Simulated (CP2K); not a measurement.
# MNDOD run of C3H9SSi− (SMILES C[SiH-]CSC)

What is the energy difference between two shapes of C3H9SSi− at MNDOD? 

The results are computed with CP2K 2026.2.

6 further runs of the same task are left out: 3 that didn't finish, 3 set aside as unsound or not needed.

**1. The structure to begin with**

C3H9SSi−: 14 atoms, total charge -1, spin state singlet. SMILES: `C[SiH-]CSC`. The coordinates come from a GFN2-xTB relaxation. This is one conformer, not always the lowest.

Bond lengths: C1–Si2 1.917 Å, Si2–C3 1.927 Å, C3–S4 1.786 Å, S4–C5 1.854 Å, C1–H6 1.091 Å, C1–H7 1.095 Å, C1–H8 1.090 Å, Si2–H9 1.502 Å, C3–H10 1.096 Å, C3–H11 1.093 Å, C5–H12 1.085 Å, C5–H13 1.088 Å, C5–H14 1.088 Å. Some angles: C1–Si2–C3 100.4°, Si2–C3–S4 95.7°, C3–S4–C5 103.3°, C1–Si2–H9 100.5°, C3–Si2–H9 98.5°, Si2–C1–H6 109.6°, Si2–C1–H7 114.3°, Si2–C1–H8 110.8°, Si2–C3–H10 118.5°, Si2–C3–H11 113.9°.

**2. Energy and gradient at MNDOD**

molecule.xyz

```xyz
14

C     -2.089430     1.354490     0.316750
Si    -0.466420     1.223700     1.329300
C      0.693650     0.409780     0.023090
S      0.514210    -1.256820     0.639190
C      1.485420    -2.266230    -0.575170
H     -2.824370     1.933830     0.877000
H     -1.973280     1.833840    -0.661070
H     -2.520340     0.368260     0.145790
H      0.036030     2.635560     1.222980
H      0.399290     0.446570    -1.032500
H      1.742500     0.702350     0.119250
H      1.423000    -3.304240    -0.263830
H      2.521660    -1.934320    -0.571930
H      1.058080    -2.146780    -1.568850
```

calc.py

```python
import numpy as np
from ase.io import read
from ase.calculators.cp2k import CP2K

atoms = read("molecule.xyz")
atoms.set_cell([13.3, 13.9, 10.9])
atoms.center()
template = """
&FORCE_EVAL
  METHOD QS
  &DFT
    CHARGE -1
    MULTIPLICITY 1
    # Quickstep
    &QS
      METHOD MNDOD
      EPS_DEFAULT 1.0E-10
      &SE
        &COULOMB
          CUTOFF [angstrom] 50
          RC_RANGE [angstrom] 0
        &END COULOMB
        &EXCHANGE
          CUTOFF [angstrom] 50
          RC_RANGE [angstrom] 0
        &END EXCHANGE
      &END SE
    &END QS
    &POISSON
      PERIODIC NONE
      POISSON_SOLVER ANALYTIC
    &END POISSON
    # self-consistent field
    &SCF
      SCF_GUESS ATOMIC
      EPS_SCF 1.0E-06
      MAX_SCF 100
      ADDED_MOS 8
      &DIAGONALIZATION
        ALGORITHM STANDARD
      &END DIAGONALIZATION
      &MIXING
        METHOD DIRECT_P_MIXING
        ALPHA 0.4
      &END MIXING
    &END SCF
    &PRINT
      &MOMENTS
        PERIODIC F
        REFERENCE COM
        MAX_MOMENT 1
      &END MOMENTS
      &MO ON
        ENERGIES T
        OCCUPATION_NUMBERS T
        NDIGITS 6
        &EACH
          QS_SCF 0
        &END EACH
        ADD_LAST NUMERIC
      &END MO
      &HIRSHFELD OFF
      &END HIRSHFELD
    &END PRINT
  &END DFT
  &SUBSYS
  &END SUBSYS
&END FORCE_EVAL
"""
calculator = CP2K(command="cp2k.psmp -s", label="gas", inp=template, basis_set=None, basis_set_file=None, potential_file=None, pseudo_potential=None, xc=None, cutoff=None, max_scf=None, charge=None, uks=False,
            force_eval_method=None, print_level="LOW", poisson_solver=None, stress_tensor=False)
atoms.calc = calculator
print("E / eV:", round(atoms.get_potential_energy(), 6))
forces = atoms.get_forces()
print(np.array2string(forces, precision=5, suppress_small=True))
print("largest force / (eV/A): %.4f" % np.linalg.norm(forces, axis=1).max())
```

Started as:

```bash
$ OMP_NUM_THREADS=1 python calc.py
```

What it wrote:

```text
E / eV: -786.649937
[[ 0.58303  0.12799  0.48191]
 [ 0.04662  1.37294 -0.08475]
 [-0.35187 -0.53721  0.74798]
 [ 0.9077  -1.72245 -0.88302]
 [-1.27061  1.08061  1.60634]
 [-0.75954  0.62668  0.55999]
 [ 0.14545  0.41999 -0.77289]
 [-0.44447 -1.02485 -0.18716]
 [-0.28762 -0.47208  0.20508]
 [-0.20232  0.37108 -0.81115]
 [ 0.94396  0.61813 -0.05001]
 [ 0.03254 -0.95457  0.16124]
 [ 0.87613  0.12682 -0.11498]
 [-0.219   -0.03307 -0.85858]]
largest force / (eV/A): 2.3157
```

gas.out (excerpt; [...] marks lines left out):

```text
CP2K| version string:                                       CP2K version 2026.2
[...]
 GLOBAL| Method name                                                        CP2K
[...]
 GLOBAL| Run type                                                   ENERGY_FORCE
[...]
 *** WARNING in qs_kind_types.F:2264 :: Information provided in the input ***
 *** file regarding BASIS for KIND <C> will be ignored!                   ***
 *** WARNING in qs_kind_types.F:2264 :: Information provided in the input ***
 *** file regarding BASIS for KIND <Si> will be ignored!                  ***
 *** WARNING in qs_kind_types.F:2264 :: Information provided in the input ***
 *** file regarding BASIS for KIND <S> will be ignored!                   ***
 *** WARNING in qs_kind_types.F:2264 :: Information provided in the input ***
 *** file regarding BASIS for KIND <H> will be ignored!                   ***
[...]
  *** SCF run converged in    19 steps ***
[...]
 SE_DIPOLE| Moment [Debye]         -2.27417364       4.85100899       4.11763596
 SE_DIPOLE| Derivative [a.u.]       0.00000000       0.00000000       0.00000000
 ENERGY| Total FORCE_EVAL ( QS ) energy [hartree]            -28.908854505137022
[...]
```

It took 0.89 s on 1 thread of Arm Neoverse V1, shared host.

**3. The distorted shape, same level**

molecule.xyz

```xyz
14

C     -2.050205     1.331198     0.351943
Si    -0.384279     1.171923     1.362360
C      0.713007     0.415220     0.020889
S      0.542706    -1.345426     0.538375
C      1.591013    -2.264472    -0.539797
H     -2.844556     1.916020     0.938461
H     -1.995631     1.872945    -0.602933
H     -2.425817     0.317855     0.200032
H     -0.018933     2.605841     1.142195
H      0.348506     0.380304    -0.943889
H      1.815908     0.698683     0.056508
H      1.333730    -3.357515    -0.248511
H      2.502276    -1.979690    -0.613602
H      1.011509    -2.237705    -1.569003
```

job.py

```python
import numpy as np
from ase.io import read
from ase.calculators.cp2k import CP2K

atoms = read("molecule.xyz")
atoms.set_cell([13.3, 14.0, 10.9])
atoms.center()
cp2k_input = """
&FORCE_EVAL
 METHOD QS
 &DFT
  CHARGE -1
  &QS
   METHOD MNDOD
   EPS_DEFAULT 1.0E-10
   &SE
    &COULOMB
     CUTOFF [angstrom] 50
     RC_RANGE [angstrom] 0
    &END COULOMB
    &EXCHANGE
     CUTOFF [angstrom] 50
     RC_RANGE [angstrom] 0
    &END EXCHANGE
   &END SE
  &END QS
  &POISSON
   PERIODIC NONE
   POISSON_SOLVER ANALYTIC
  &END POISSON
  &SCF
   SCF_GUESS ATOMIC
   EPS_SCF 1.0E-06
   MAX_SCF 100
   ADDED_MOS 8
   &DIAGONALIZATION
    ALGORITHM STANDARD
   &END DIAGONALIZATION
   &MIXING
    METHOD DIRECT_P_MIXING
    ALPHA 0.4
   &END MIXING
  &END SCF
  &PRINT
   &MOMENTS
    PERIODIC F
    REFERENCE COM
    MAX_MOMENT 1
   &END MOMENTS
   &MO ON
    ENERGIES T
    OCCUPATION_NUMBERS T
    NDIGITS 6
    &EACH
     QS_SCF 0
    &END EACH
    ADD_LAST NUMERIC
   &END MO
   &HIRSHFELD OFF
   &END HIRSHFELD
  &END PRINT
 &END DFT
 &SUBSYS
 &END SUBSYS
&END FORCE_EVAL
"""
calculator = CP2K(command="cp2k.psmp -s", label="gas", inp=cp2k_input, basis_set=None, basis_set_file=None, potential_file=None, pseudo_potential=None, xc=None, cutoff=None, max_scf=None, charge=None, uks=False,
            force_eval_method=None, print_level="LOW", poisson_solver=None, stress_tensor=False)
atoms.calc = calculator
e = atoms.get_potential_energy()
f = atoms.get_forces()
print(f"energy = {e:.6f} eV")
print("forces (eV/angstrom):")
for s, v in zip(atoms.get_chemical_symbols(), f):
    print(f"{s:2s} {v[0]:10.5f} {v[1]:10.5f} {v[2]:10.5f}")
```

Started as:

```bash
$ OMP_NUM_THREADS=1 python job.py
```

What it wrote:

```text
energy = -785.603913 eV
forces (eV/angstrom):
C    -0.42578    0.86356    1.69129
Si   -1.07369    2.11292   -0.23488
C     2.07304   -1.81049    3.07931
S     0.10486    0.94027    1.19186
C    -9.27395   -4.09284   -1.45098
H     0.69510   -0.58701   -0.25695
H     0.27044    0.07780   -0.58102
H    -0.59332   -0.75210   -0.37372
H     0.12852   -0.31564    0.47607
H    -0.97139    0.83067   -3.67709
H    -0.73703    0.06591   -0.08288
H     1.33297    0.95912   -0.21270
H     6.97466    1.66341   -0.49452
H     1.49555    0.04440    0.92621
```

gas.out (excerpt; [...] marks lines left out):

```text
CP2K| version string:                                       CP2K version 2026.2
[...]
 GLOBAL| Method name                                                        CP2K
[...]
 GLOBAL| Run type                                                   ENERGY_FORCE
[...]
 *** WARNING in qs_kind_types.F:2264 :: Information provided in the input ***
 *** file regarding BASIS for KIND <C> will be ignored!                   ***
 *** WARNING in qs_kind_types.F:2264 :: Information provided in the input ***
 *** file regarding BASIS for KIND <Si> will be ignored!                  ***
 *** WARNING in qs_kind_types.F:2264 :: Information provided in the input ***
 *** file regarding BASIS for KIND <S> will be ignored!                   ***
 *** WARNING in qs_kind_types.F:2264 :: Information provided in the input ***
 *** file regarding BASIS for KIND <H> will be ignored!                   ***
[...]
  *** SCF run converged in    19 steps ***
[...]
 SE_DIPOLE| Moment [Debye]         -2.96668166       5.06780281       4.22448599
 SE_DIPOLE| Derivative [a.u.]       0.00000000       0.00000000       0.00000000
 ENERGY| Total FORCE_EVAL ( QS ) energy [hartree]            -28.870413826463917
[...]
```

Wall time 0.89 s (1 thread of Arm Neoverse V1, shared host).

**4. Outcome**

Level: MNDOD.

| quantity | value |
| --- | --- |
| first shape: total energy | -28.90885 Eh |
| first shape: HOMO energy | -1.87 eV |
| first shape: LUMO energy | 6.06 eV |
| first shape: HOMO–LUMO gap | 7.93 eV |
| first shape: heat of formation | -8.2 kcal/mol |
| distorted shape: total energy | -28.87041 Eh |
| distorted shape: HOMO energy | -1.98 eV |
| distorted shape: LUMO energy | 6.28 eV |
| distorted shape: HOMO–LUMO gap | 8.26 eV |
| distorted shape: heat of formation | 15.9 kcal/mol |
| energy change with the atoms displaced | 1.046 eV |

What this shows: With the atoms displaced the energy rises by 1.05 eV (24 kcal/mol). The first shape isn't relaxed at this level, so the change isn't measured from a minimum.
